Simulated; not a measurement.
# YbSn: a line through a two-coordinate scan

Aim: follow the energy of YbSn (P4/mmm, No. 123; 2 atoms in the cell) along one coordinate, normal strain along z, with the other held at amplitude of mode 6 (133 cm⁻¹) = −0.058 Å.

Computed with an electronic-structure code (DFT PBEsol, scalar-relativistic, plane waves, PAW, unless a step's input says otherwise).

12 further runs of the same task are left out: 12 set aside as unsound or not needed.

### 1 Starting point

Symmetry: P4/mmm, No. 123, tetragonal system. The conventional cell has a = 3.399 Å, b = 3.399 Å, c = 4.399 Å, α = 90.00°, β = 90.00°, γ = 90.00°. Yb (site symmetry 4/mmm) is surrounded by 8 Sn at 3.26 Å and 4 Yb at 3.40 Å. Sn (site symmetry 4/mmm) is surrounded by 8 Yb at 3.26 Å and 4 Sn at 3.40 Å.

As a file:

```
Yb Sn
1.0
     3.39880    0.00000    0.00000
     0.00000    3.39880    0.00000
     0.00000    0.00000    4.39898
Yb Sn
1 1
Direct
  0.00000 0.00000 0.00000
  0.50000 0.50000 0.50000
```

This cell was relaxed beforehand with the same method: volume 25.41 Å³/atom, gap on the mesh none (metal).

### 2 Plan of the line

The energy is mapped over a normal mode and a strain (zone-centre modes of the cell shown) (x along [1 0 0], y along [0 1 0], z along [0 0 1] of the conventional cell).

First coordinate, amplitude of mode 6 (133 cm⁻¹), largest displacement in the unstrained cell: 11 values from −0.096 Å. Second coordinate, normal strain along z: 7 values from −7.00 %.

Nothing else is relaxed (the pattern is fixed in fractional coordinates). Energies count from the relaxed high-symmetry cell. Points are written as (first, second).

The modes come from a phonon run on the reference cell, made beforehand.

Displacement patterns for an amplitude of 1 (Å):

```tsv
atom	x1	y1	z1
Yb1	0.000	0.000	-0.686
Sn2	0.000	0.000	1.000
```

### 3 The run at (−0.058 Å, −7.00 %)

Input file input.yaml:

```yaml
crystal:
  lattice:
    - [3.3987954699, 0.0, 0.0]
    - [0.0, 3.3987954699, 0.0]
    - [0.0, 0.0, 4.0910517105]
  atoms:
    - { symbol: Yb, position: [0.0, 0.0, 0.0089822972] }
    - { symbol: Sn, position: [0.5, 0.5, 0.4869060565] }
basis:
  ecutwfc: 420
kpoints:
  mp_grid: { grid: [14, 14, 10] }
hamiltonian:
  xc: pbesol
scf:
  occupations: { method: gaussian, width: 0.15 }
output:
  forces: true
  stress: true
  eigenvalues: true
```

Launch:

```bash
dft run input.yaml --threads 2 --pin off --max-ram 5120MiB --backend cpu --events-out ev --progress --plain --runs-dir out
```

Standard output (excerpt; [...] marks lines left out):

```text
Warning: RAYON_NUM_THREADS=2 ignored (pool sized by the plan → 2); use --threads N
[...]
Pseudopotentials: kind: paw
Pseudopotential: Yb, paw, valence charge 24, recommended cutoff 420 eV (normal), Yb.paw
Pseudopotential: Sn, paw, valence charge 14, recommended cutoff 420 eV (normal), Sn.paw
Functional definition: PBEsol
[...]
Crystal: 2 atoms, lattice volume = 47.259 Å³
Basis set: ecut = 420 eV, 937 PW (Γ), exchange–correlation on 48×48×60 points (8 copies of the dense FFT grid, shifted against one another)
Bands: 23, of which v1, the nominal top of the filled ones, is band 19 counted from 1 (18 counted from 0)
Symmetry: 8 space group operations
Space group: P4mm (ITA 99), of the structure as read, at distance tolerance 3.6e-5 Å
k-points: 216 of 1960 (time reversal used)
[...]
SCF iter   1: F=—  HF=-19627.587610 eV  |F-HF|=—  |Δ(HF+E_count)|=         —  Δρ=4.15e-3  dr2=6.75e-3  ethr=1.77e-3  ⟨swp⟩=5.5  Hψ=21937  notcnv=0
[...]
SCF iter   8: F=-19627.583605 eV  HF=-19627.583605 eV  |F-HF|=7.71e-10  |Δ(HF+E_count)|=   2.76e-8  Δρ=1.74e-6  dr2=1.21e-9  ethr=7.57e-11  ⟨swp⟩=5.4  Hψ=21141  notcnv=0
[...]
SCF converged after 8 iterations
Free energy (F): -19627.583605 eV
[...]
E sigma→0 (E₀):  -19627.575884 eV
Entropy (-TS):   -0.015441 eV (-7.721 meV/atom)
Fermi energy:    14.789325 eV
[...]
--- Forces (eV/Å), atoms counted from 1 ---
  atom   1  Yb    -0.00000000     0.00000000    -0.48498842
  atom   2  Sn    -0.00000000     0.00000000     0.48499274
[...]
--- Stress (GPa, compression-positive) ---
        4.110071       0.000000      -0.000000
        0.000000       4.110071       0.000000
       -0.000000       0.000000       6.889552
  P = ⅓ Tr σ = 5.0366 GPa (50.366 kbar)
--- Band table (eV; the first three rows and the last of 216) ---
  k-point 0: bands = ["-36.6987", "-9.0736", "-8.8858", "-8.8858", "-6.4200", "-6.2916", "-6.2912", "-6.2664", "-6.2664", "4.6745", "13.8894", "14.2171", "14.2564", "14.2564", "14.2720", "14.2720", "14.2811", "14.2813", "15.1943", "15.3374", "18.2166", "18.2166", "19.9162"]
[...]
```

Run time: 9.7 s. Hardware: 2 threads of Intel Xeon at 2.60GHz (Ice Lake), shared host; peak memory 0.55 GiB.

On the map this point reads 95 meV.

### 4 The run at (−0.058 Å, −4.67 %)

Edit input.yaml of step 3 so:

```diff
@@ -4,3 +4,3 @@
     - [0.0, 3.3987954699, 0.0]
-    - [0.0, 0.0, 4.0910517105]
+    - [0.0, 0.0, 4.1935479523]
   atoms:
```

Launch:

```bash
dft run input.yaml --threads 2 --pin off --max-ram 5120MiB --backend cpu --events-out ev --progress --plain --runs-dir out
```

Standard output (excerpt; [...] marks lines left out):

```text
Warning: RAYON_NUM_THREADS=2 ignored (pool sized by the plan → 2); use --threads N
[...]
Pseudopotentials: kind: paw
Pseudopotential: Yb, paw, valence charge 24, recommended cutoff 420 eV (normal), Yb.paw
Pseudopotential: Sn, paw, valence charge 14, recommended cutoff 420 eV (normal), Sn.paw
Functional definition: PBEsol
[...]
Crystal: 2 atoms, lattice volume = 48.443 Å³
Basis set: ecut = 420 eV, 947 PW (Γ), exchange–correlation on 48×48×60 points (8 copies of the dense FFT grid, shifted against one another)
Bands: 23, of which v1, the nominal top of the filled ones, is band 19 counted from 1 (18 counted from 0)
Symmetry: 8 space group operations
Space group: P4mm (ITA 99), of the structure as read, at distance tolerance 3.6e-5 Å
k-points: 216 of 1960 (time reversal used)
[...]
SCF iter   1: F=—  HF=-19627.629907 eV  |F-HF|=—  |Δ(HF+E_count)|=         —  Δρ=4.68e-3  dr2=8.79e-3  ethr=1.77e-3  ⟨swp⟩=5.7  Hψ=21796  notcnv=0
[...]
SCF iter   8: F=-19627.625565 eV  HF=-19627.625565 eV  |F-HF|=5.73e-9  |Δ(HF+E_count)|=   8.19e-8  Δρ=2.61e-6  dr2=3.85e-9  ethr=1.32e-10  ⟨swp⟩=6.0  Hψ=23603  notcnv=0
[...]
SCF converged after 8 iterations
Free energy (F): -19627.625565 eV
[...]
E sigma→0 (E₀):  -19627.617986 eV
Entropy (-TS):   -0.015157 eV (-7.579 meV/atom)
Fermi energy:    14.370501 eV
[...]
--- Forces (eV/Å), atoms counted from 1 ---
  atom   1  Yb    -0.00000000     0.00000000    -0.46725915
  atom   2  Sn     0.00000000     0.00000000     0.46726309
[...]
--- Stress (GPa, compression-positive) ---
        2.599709       0.000000      -0.000000
        0.000000       2.599709       0.000000
       -0.000000       0.000000       4.467567
  P = ⅓ Tr σ = 3.2223 GPa (32.223 kbar)
--- Band table (eV; the first three rows and the last of 216) ---
  k-point 0: bands = ["-37.1316", "-9.5064", "-9.3198", "-9.3198", "-6.8237", "-6.6928", "-6.6873", "-6.6643", "-6.6643", "4.3705", "13.4117", "13.7959", "13.8160", "13.8596", "13.8596", "13.8760", "13.8760", "13.8846", "14.7090", "14.8446", "17.8597", "17.8597", "19.4462"]
[...]
```

It took 9.3 s on 2 threads of Intel Xeon at 2.60GHz (Ice Lake), shared host; peak memory 0.54 GiB.

Energy on the map's scale: 53 meV.

### 5 Changed: n_extra_bands 16, mixing.algorithm anderson, mixing.beta 0.7

Edit input.yaml of step 4 so:

```diff
@@ -16,5 +16,7 @@
   occupations: { method: gaussian, width: 0.15 }
+  n_extra_bands: 16
+  mixing: { algorithm: anderson, beta: 0.7 }
 output:
   forces: true
+  eigenvalues: true
   stress: true
-  eigenvalues: true
```

Launch:

```bash
dft run input.yaml --threads 2 --pin off --max-ram 5120MiB --backend cpu --events-out ev --progress --plain --runs-dir out
```

Standard output (excerpt; [...] marks lines left out):

```text
Warning: RAYON_NUM_THREADS=2 ignored (pool sized by the plan → 2); use --threads N
scf.n_extra_bands = 16 over 19 filled bands (N_el = 38.0): the run solves 35 bands
[...]
Pseudopotentials: kind: paw
Pseudopotential: Yb, paw, valence charge 24, recommended cutoff 420 eV (normal), Yb.paw
Pseudopotential: Sn, paw, valence charge 14, recommended cutoff 420 eV (normal), Sn.paw
Functional definition: PBEsol
[...]
Crystal: 2 atoms, lattice volume = 48.443 Å³
Basis set: ecut = 420 eV, 947 PW (Γ), exchange–correlation on 48×48×60 points (8 copies of the dense FFT grid, shifted against one another)
Bands: 35, of which v1, the nominal top of the filled ones, is band 19 counted from 1 (18 counted from 0)
Symmetry: 8 space group operations
Space group: P4mm (ITA 99), of the structure as read, at distance tolerance 3.6e-5 Å
k-points: 216 of 1960 (time reversal used)
[...]
SCF iter  13: F=-19627.625565 eV  HF=-19627.625565 eV  |F-HF|=3.93e-8  |Δ(HF+E_count)|=   5.06e-9  Δρ=7.09e-6  dr2=2.20e-8  ethr=2.63e-10  ⟨swp⟩=11.5  Hψ=45747  notcnv=0
[...]
SCF converged after 13 iterations
Stability not checked: this state was not tested for a lower state beside it, because the mixer in use, unlike msr1, does not test its closes by its own steps (another_mixer; see scf.mixing.algorithm and scf.lower_state_search)
Free energy (F): -19627.625565 eV
[...]
E sigma→0 (E₀):  -19627.617987 eV
Entropy (-TS):   -0.015155 eV (-7.577 meV/atom)
Fermi energy:    14.370450 eV
[...]
--- Forces (eV/Å), atoms counted from 1 ---
  atom   1  Yb    -0.00000000     0.00000000    -0.46728150
  atom   2  Sn     0.00000000     0.00000000     0.46727480
[...]
--- Stress (GPa, compression-positive) ---
        2.600238       0.000000      -0.000000
        0.000000       2.600238       0.000000
       -0.000000       0.000000       4.468354
  P = ⅓ Tr σ = 3.2229 GPa (32.229 kbar)
--- Band table (eV; the first three rows and the last of 216) ---
[...]
```

Wall time 14 s (2 threads of Intel Xeon at 2.60GHz (Ice Lake), shared host); peak memory 0.65 GiB.

```tsv
run	ending	energy change	pressure (GPa)	gap (eV)	force (eV/Å)	cycles	time
step 4	converged	0	3.2	0.00	0.47	8	9.3 s
variant	converged	0.0 meV/atom	3.2	0.00	0.47	13	14 s
```

Same state: the changed band count and mixing leaves the energy within 0.5 meV/atom. Cost: 13 SCF cycles against 8, 14 s against 9.3 s.

### 6 Grid point (−0.058 Å, −2.33 %)

Edit input.yaml of step 4 so:

```diff
@@ -4,3 +4,3 @@
     - [0.0, 3.3987954699, 0.0]
-    - [0.0, 0.0, 4.1935479523]
+    - [0.0, 0.0, 4.2964840921]
   atoms:
```

Launch:

```bash
dft run input.yaml --threads 2 --pin off --max-ram 5120MiB --backend cpu --events-out ev --progress --plain --runs-dir out
```

Standard output (excerpt; [...] marks lines left out):

```text
Warning: RAYON_NUM_THREADS=2 ignored (pool sized by the plan → 2); use --threads N
[...]
Pseudopotentials: kind: paw
Pseudopotential: Yb, paw, valence charge 24, recommended cutoff 420 eV (normal), Yb.paw
Pseudopotential: Sn, paw, valence charge 14, recommended cutoff 420 eV (normal), Sn.paw
Functional definition: PBEsol
[...]
Crystal: 2 atoms, lattice volume = 49.632 Å³
Basis set: ecut = 420 eV, 971 PW (Γ), exchange–correlation on 48×48×60 points (8 copies of the dense FFT grid, shifted against one another)
Bands: 23, of which v1, the nominal top of the filled ones, is band 19 counted from 1 (18 counted from 0)
Symmetry: 8 space group operations
Space group: P4mm (ITA 99), of the structure as read, at distance tolerance 3.7e-5 Å
k-points: 216 of 1960 (time reversal used)
[...]
SCF iter   1: F=—  HF=-19627.654473 eV  |F-HF|=—  |Δ(HF+E_count)|=         —  Δρ=5.08e-3  dr2=1.06e-2  ethr=1.77e-3  ⟨swp⟩=5.8  Hψ=21431  notcnv=0
[...]
SCF iter   8: F=-19627.649851 eV  HF=-19627.649851 eV  |F-HF|=3.23e-9  |Δ(HF+E_count)|=   7.76e-8  Δρ=2.89e-6  dr2=5.19e-9  ethr=1.58e-10  ⟨swp⟩=5.9  Hψ=23644  notcnv=0
[...]
SCF converged after 8 iterations
Free energy (F): -19627.649851 eV
[...]
E sigma→0 (E₀):  -19627.642351 eV
Entropy (-TS):   -0.015000 eV (-7.500 meV/atom)
Fermi energy:    13.970179 eV
[...]
--- Forces (eV/Å), atoms counted from 1 ---
  atom   1  Yb    -0.00000000     0.00000000    -0.45494566
  atom   2  Sn     0.00000000     0.00000000     0.45495292
[...]
--- Stress (GPa, compression-positive) ---
        1.352608       0.000000      -0.000000
        0.000000       1.352608       0.000000
       -0.000000       0.000000       2.093840
  P = ⅓ Tr σ = 1.5997 GPa (15.997 kbar)
--- Band table (eV; the first three rows and the last of 216) ---
  k-point 0: bands = ["-37.5465", "-9.9194", "-9.7371", "-9.7371", "-7.2132", "-7.0805", "-7.0713", "-7.0493", "-7.0493", "4.0792", "12.9345", "13.3217", "13.4322", "13.4768", "13.4768", "13.4988", "13.4988", "13.5049", "14.1337", "14.5056", "17.5197", "17.5197", "19.0050"]
[...]
```

Wall time 9.4 s (2 threads of Intel Xeon at 2.60GHz (Ice Lake), shared host); peak memory 0.54 GiB.

On the map this point reads 29 meV.

### 7 The run at (−0.058 Å, 4.67 %)

Edit input.yaml of step 6 so:

```diff
@@ -4,3 +4,3 @@
     - [0.0, 3.3987954699, 0.0]
-    - [0.0, 0.0, 4.2964840921]
+    - [0.0, 0.0, 4.6044127155]
   atoms:
```

Launch:

```bash
dft run input.yaml --threads 2 --pin off --max-ram 5120MiB --backend cpu --events-out ev --progress --plain --runs-dir out
```

Standard output (excerpt; [...] marks lines left out):

```text
Warning: RAYON_NUM_THREADS=2 ignored (pool sized by the plan → 2); use --threads N
[...]
Pseudopotentials: kind: paw
Pseudopotential: Yb, paw, valence charge 24, recommended cutoff 420 eV (normal), Yb.paw
Pseudopotential: Sn, paw, valence charge 14, recommended cutoff 420 eV (normal), Sn.paw
Functional definition: PBEsol
[...]
Crystal: 2 atoms, lattice volume = 53.189 Å³
Basis set: ecut = 420 eV, 1043 PW (Γ), exchange–correlation on 48×48×64 points (8 copies of the dense FFT grid, shifted against one another)
Bands: 23, of which v1, the nominal top of the filled ones, is band 19 counted from 1 (18 counted from 0)
Symmetry: 8 space group operations
Space group: P4mm (ITA 99), of the structure as read, at distance tolerance 3.8e-5 Å
k-points: 216 of 1960 (time reversal used)
[...]
SCF iter   1: F=—  HF=-19627.626798 eV  |F-HF|=—  |Δ(HF+E_count)|=         —  Δρ=4.97e-3  dr2=1.08e-2  ethr=1.77e-3  ⟨swp⟩=5.8  Hψ=21815  notcnv=0
[...]
SCF iter   7: F=-19627.622349 eV  HF=-19627.622349 eV  |F-HF|=6.69e-8  |Δ(HF+E_count)|=   2.62e-7  Δρ=1.13e-5  dr2=8.90e-8  ethr=2.63e-10  ⟨swp⟩=8.0  Hψ=29843  notcnv=0
[...]
SCF converged after 7 iterations
Free energy (F): -19627.622349 eV
[...]
E sigma→0 (E₀):  -19627.614582 eV
Entropy (-TS):   -0.015533 eV (-7.766 meV/atom)
Fermi energy:    12.871774 eV
[...]
--- Forces (eV/Å), atoms counted from 1 ---
  atom   1  Yb    -0.00000000     0.00000000    -0.38544930
  atom   2  Sn     0.00000000     0.00000000     0.38547971
[...]
--- Stress (GPa, compression-positive) ---
       -1.158337       0.000000      -0.000000
        0.000000      -1.158337       0.000000
       -0.000000       0.000000      -4.412339
  P = ⅓ Tr σ = -2.2430 GPa (-22.430 kbar)
--- Band table (eV; the first three rows and the last of 216) ---
  k-point 0: bands = ["-38.6882", "-11.0515", "-10.8860", "-10.8860", "-8.2946", "-8.1580", "-8.1473", "-8.1242", "-8.1242", "3.2800", "11.5412", "11.9394", "12.3704", "12.4151", "12.4151", "12.4551", "12.4554", "12.4554", "12.7142", "13.5576", "16.5976", "16.5976", "17.8398"]
[...]
```

It took 9.2 s on 2 threads of Intel Xeon at 2.60GHz (Ice Lake), shared host; peak memory 0.57 GiB.

That is 56 meV from the zero.

### 8 Point (−0.058 Å, 7.00 %)

Edit input.yaml of step 7 so:

```diff
@@ -4,3 +4,3 @@
     - [0.0, 3.3987954699, 0.0]
-    - [0.0, 0.0, 4.6044127155]
+    - [0.0, 0.0, 4.7069089573]
   atoms:
```

Launch:

```bash
dft run input.yaml --threads 2 --pin off --max-ram 5120MiB --backend cpu --events-out ev --progress --plain --runs-dir out
```

Standard output (excerpt; [...] marks lines left out):

```text
Warning: RAYON_NUM_THREADS=2 ignored (pool sized by the plan → 2); use --threads N
[...]
Pseudopotentials: kind: paw
Pseudopotential: Yb, paw, valence charge 24, recommended cutoff 420 eV (normal), Yb.paw
Pseudopotential: Sn, paw, valence charge 14, recommended cutoff 420 eV (normal), Sn.paw
Functional definition: PBEsol
[...]
Crystal: 2 atoms, lattice volume = 54.373 Å³
Basis set: ecut = 420 eV, 1059 PW (Γ), exchange–correlation on 48×48×64 points (8 copies of the dense FFT grid, shifted against one another)
Bands: 23, of which v1, the nominal top of the filled ones, is band 19 counted from 1 (18 counted from 0)
Symmetry: 8 space group operations
Space group: P4mm (ITA 99), of the structure as read, at distance tolerance 3.8e-5 Å
k-points: 216 of 1960 (time reversal used)
[...]
SCF iter   1: F=—  HF=-19627.586936 eV  |F-HF|=—  |Δ(HF+E_count)|=         —  Δρ=4.73e-3  dr2=9.82e-3  ethr=1.77e-3  ⟨swp⟩=5.9  Hψ=21778  notcnv=0
[...]
SCF iter   8: F=-19627.582844 eV  HF=-19627.582844 eV  |F-HF|=1.38e-8  |Δ(HF+E_count)|=   2.65e-8  Δρ=3.54e-6  dr2=1.27e-8  ethr=2.63e-10  ⟨swp⟩=5.2  Hψ=22134  notcnv=0
[...]
SCF converged after 8 iterations
Free energy (F): -19627.582844 eV
[...]
E sigma→0 (E₀):  -19627.574649 eV
Entropy (-TS):   -0.016389 eV (-8.194 meV/atom)
Fermi energy:    12.543086 eV
[...]
--- Forces (eV/Å), atoms counted from 1 ---
  atom   1  Yb    -0.00000000     0.00000000    -0.35058457
  atom   2  Sn    -0.00000000     0.00000000     0.35059862
[...]
--- Stress (GPa, compression-positive) ---
       -1.685696       0.000000      -0.000000
        0.000000      -1.685696       0.000000
       -0.000000       0.000000      -6.227996
  P = ⅓ Tr σ = -3.1998 GPa (-31.998 kbar)
--- Band table (eV; the first three rows and the last of 216) ---
  k-point 0: bands = ["-39.0385", "-11.3991", "-11.2383", "-11.2383", "-8.6285", "-8.4909", "-8.4812", "-8.4571", "-8.4571", "3.0356", "11.1005", "11.4881", "12.0435", "12.0893", "12.0893", "12.1314", "12.1314", "12.1324", "12.3214", "13.2614", "16.3185", "16.3185", "17.4826"]
[...]
```

Wall time 9.9 s (2 threads of Intel Xeon at 2.60GHz (Ice Lake), shared host); peak memory 0.57 GiB.

That is 96 meV from the zero.

### 9 What came out

| normal strain along z (%) | step | energy (meV) | slope (meV per %) | pressure (GPa) | largest force on an atom (eV/Å) |
| --- | --- | --- | --- | --- | --- |
| −7.00 | 3 | 95 | −21.9 | 5.0 | 0.485 |
| −4.67 | 4 | 53 | −14.2 | 3.2 | 0.467 |
| −2.33 | 6 | 29 | −6.6 | 1.6 | 0.455 |
| 0.00 | – | 22 | 0.5 | 0.2 | 0.441 |
| 2.33 | – | 31 | 7.5 | −1.1 | 0.418 |
| 4.67 | 7 | 56 | 14.0 | −2.2 | 0.385 |
| 7.00 | 8 | 96 | 19.8 | −3.2 | 0.351 |

Energies count from the relaxed high-symmetry cell. Rows without a step come from runs not printed here or follow by symmetry. Slopes come from the forces (and the stress, where the cell changes), not from differences of energies.

```tsv
run	outcome
step 5, run with n_extra_bands 16, mixing.algorithm anderson, mixing.beta 0.7 (against step 4)	0.0 meV/atom
```

**Reading.** The lowest point of the line is at 0.00 %, 22 meV from the zero. A fit to energies and slopes at the lowest point and its two neighbours puts the minimum at −0.175 %, with a curvature of about 3 meV per %². The highest point computed, at 7.00 %, lies 74 meV above the lowest. This is one cut through a surface in two coordinates; the map's lowest point lies off it. A rigid map gives upper bounds: relaxing the other coordinates can only lower a point. Spin-orbit coupling is left out for Yb.
